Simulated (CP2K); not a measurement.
HfGe:

```
Hf Ge
1.0
     3.21967    0.00000    0.00000
     0.00000    3.21967    0.00000
     0.00000    0.00000    4.10843
Hf Ge
1 1
Direct
  0.50000 0.50000 0.00000
  0.00000 0.00000 0.00000
```

The cell was built by a generator and needn't be a form met in nature.

Base run:

| Property | Result |
| --- | --- |
| Program | CP2K 2026.2 |
| Functional | SCAN |
| Potentials or basis | POTENTIAL_UZH Hf GTH-PBE-q12, Ge GTH-PBE-q4; TZVP-MOLOPT-PBE-GTH basis |
| Density cutoff | 9184 eV |
| k mesh | 8 × 8 × 7 |
| Occupations | fermi-dirac, width 0.05 eV |
| Spin | no spin polarisation |

Its results: band gap on the k mesh none (metal or under the smearing width); pressure 62.5 GPa.

Problem. The run is repeated on the same cell with these changes: functional from SCAN to LDA. What comes out?

Solution. Band gap on the k mesh none (metal or under the smearing width); pressure 57.6 GPa.

Caveats: the potentials were made for another functional, which shifts forces and pressure; the pressure on the cell as given is tens of GPa; spin-orbit coupling is left out, which moves the levels of the heavy elements; the basis of atomic orbitals isn't converged, which shifts pressures, moduli and gaps.

Wall-clock times with 2 atoms in the input: LDA band structure, 33 s; SCAN band structure, 1.7 min. They ran on one thread of Arm Neoverse V2. Launch command: `OMP_NUM_THREADS=1 cp2k.psmp -i hfge_bands.inp -o hfge_bands.out`. This isn't a like-for-like benchmark. The hosts were shared, so the times are rough.
